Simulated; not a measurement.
# ThS2 (CdCl2 type): a single-point run

Wanted: a converged single-point run for ThS2 (CdCl2 type), and a check of what comes out. The structure is shown as the input types it.

Method: DFT PBEsol, scalar-relativistic, plane waves, PAW, computed with an electronic-structure code.

5 further runs of the same task are left out: 1 that didn't finish, 4 set aside as unsound or not needed.

## 1. The calculation

input.yaml

```yaml
crystal:
  lattice:
    - [2.098600190789, 1.21162738504, 7.548094629605]
    - [-2.098600190789, 1.21162738504, 7.548094629605]
    - [0.0, -2.42325477018, 7.548094629589]
  atoms:
    - { symbol: THx, position: [0.0, 0.0, 0.0] }
    - { symbol: S, position: [0.2741995503, 0.2741995503, 0.2741995503] }
    - { symbol: S, position: [0.7258004497, 0.7258004497, 0.7258004497] }
basis:
  ecutwfc: 420
  ecutrho_ratio: 4
kpoints:
  mp_grid: { grid: [6, 6, 6] }
hamiltonian:
  xc: pbesol
scf:
  occupations: { method: gaussian, width: 0.05 }
  max_iter: 60
output:
  forces: true
  stress: true
```

The run is started by

```bash
$ dft run input.yaml --threads 4 --pin off --max-ram 4096MiB --backend cpu --events-out ev --progress --plain --runs-dir out
```

What happens when this is run?

Nothing was computed: the input was turned down at the start. It says: «line 7 column 17: `THx` is not an element symbol (H … Og, case-exact)»

The element symbol can't be resolved, so no basis or potential can be found for that atom.

What to do: write the element's symbol correctly.
